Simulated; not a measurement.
The system is WS.

```
W S
1.0
     3.44485    0.00000    0.00000
     0.00000    3.44485    0.00000
     0.00000    0.00000    3.44485
W S
1 1
Direct
  0.50000 0.50000 0.50000
  0.00000 0.00000 0.00000
```

The cell was built by a generator and needn't be a form met in nature.

| Property | Result |
| --- | --- |
| Program | unnamed code |
| Task | relaxation of cell and atoms |
| Functional | HSE06 |
| Potentials or basis | built-in PAW |
| Cutoff | 420 eV (not typed: the program's choice for these potentials) |
| k mesh | 4 × 4 × 4 |
| Occupations | fermi-dirac, width 0.05 eV |
| Spin | no spin polarisation |

At the start: volume 20.44 Å³/atom.

Task: How do energy, volume and symmetry change on relaxing?

Result: It ends after 7 steps and the volume is 13.18 Å³/atom (-35.5 %); space group Pm-3m (No. 221, to 0.05 Å).

Step by step:
| step | energy change (eV) | largest force (eV/Å) | volume (Å³) |
| --- | --- | --- | --- |
| 1 | 0.0000 | 0.0000 | 40.88 |
| 2 | -1.3692 | 0.0000 | 35.19 |
| 3 | -2.4497 | 0.0000 | 30.05 |
| 4 | -2.7706 | 0.0000 | 25.44 |
| 5 | -2.7990 | 0.0000 | 26.26 |
| 6 | -2.7992 | 0.0000 | 26.35 |
| 7 | -2.7973 | 0.0000 | 26.35 |

Final structure:
```
CELL_PARAMETERS angstrom
2.97575 0.00000 0.00000
0.00000 2.97575 0.00000
0.00000 0.00000 2.97575
ATOMIC_POSITIONS crystal
W 0.50000 0.50000 0.50000
S 0.00000 0.00000 0.00000
```

Caveat: the k mesh is coarse (spacing up to 0.46 Å⁻¹), so the values aren't converged, least of all with exact exchange; the volume moved by over 15 %; the plane-wave basis is chosen anew once the cell has moved, so the energies of steps on either side of that aren't comparable; the PAW data sets come from PBE, with cores solved anew for the run's functional, which leaves a small shift of forces and pressure.

Time and hardware: the HSE06 cell relaxation behind this (2 atoms in its input) took 3.6 min of wall time on one NVIDIA H100 GPU, with 2 threads of AMD EPYC 7R13 (Zen 3). The host was shared, and the program was a development build.
